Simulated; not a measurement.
# CaCuF4: the cost of one run

Program: an electronic-structure code. Level of theory: DFT PBE, scalar-relativistic, plane waves, PAW. These are calculated values, not measurements.

## Step 1: The system as given

Symmetry: P4/mmm, No. 123, tetragonal system. The conventional cell has a = 3.762 Å, b = 3.762 Å, c = 6.249 Å, α = 90.00°, β = 90.00°, γ = 90.00°. Around Ca (site symmetry 4/mmm) lie 8 F at 2.93 Å. Cu (site symmetry 4/mmm) has 6 F at 1.88 to 1.90 Å in its first shell of neighbours. F (site symmetry 4mm) is surrounded by 1 Cu at 1.90 Å. F (site symmetry mmm) has 2 Cu at 1.88 Å in its first shell of neighbours.

As a file:

```
Ca Cu F
1.0
     3.76200    0.00000    0.00000
     0.00000    3.76200    0.00000
     0.00000    0.00000    6.24949
Ca Cu F
1 1 4
Direct
  0.50000 0.50000 0.50000
  0.00000 0.00000 0.00000
  0.00000 0.00000 0.69598
  0.50000 0.00000 0.00000
  0.00000 0.50000 0.00000
  0.00000 0.00000 0.30402
```

Recipe of the guess: perovskite family, Dion-Jacobson layers, n = 1 (P4/mmm, No. 123). Its size is a rough estimate.

## Step 2: The guess as it stands, on a coarse mesh

input.yaml reads:

```yaml
crystal:
  lattice:
    - [3.762, 0.0, 0.0]
    - [0.0, 3.762, 0.0]
    - [0.0, 0.0, 6.24948974]
  atoms:
    - { symbol: Ca, position: [0.5, 0.5, 0.5] }
    - { symbol: Cu, position: [0.0, 0.0, 0.0], spin: 1.0 }
    - { symbol: F, position: [0.0, 0.0, 0.69597518] }
    - { symbol: F, position: [0.5, 0.0, 0.0] }
    - { symbol: F, position: [0.0, 0.5, 0.0] }
    - { symbol: F, position: [0.0, 0.0, 0.30402482] }
basis:
  ecutwfc: 420
kpoints:
  mp_grid: { grid: [4, 4, 4] }
hamiltonian:
  xc: pbe
scf:
  occupations: { method: gaussian, width: 0.1 }
  lower_state_search: "off"
output:
  forces: true
  stress: true
  eigenvalues: true
  populations: true
magnetization:
  spin_polarized: true
```

Started as:

```console
dft run input.yaml --threads 1 --pin off --max-ram 2560MiB --backend cpu --events-out ev --progress --plain --runs-dir out
```

Q: Estimate wall time and peak memory on 1 thread of Intel Xeon at 2.50GHz (Skylake/Cascade Lake), shared host.

About 25 s, with a peak of 0.43 GiB.
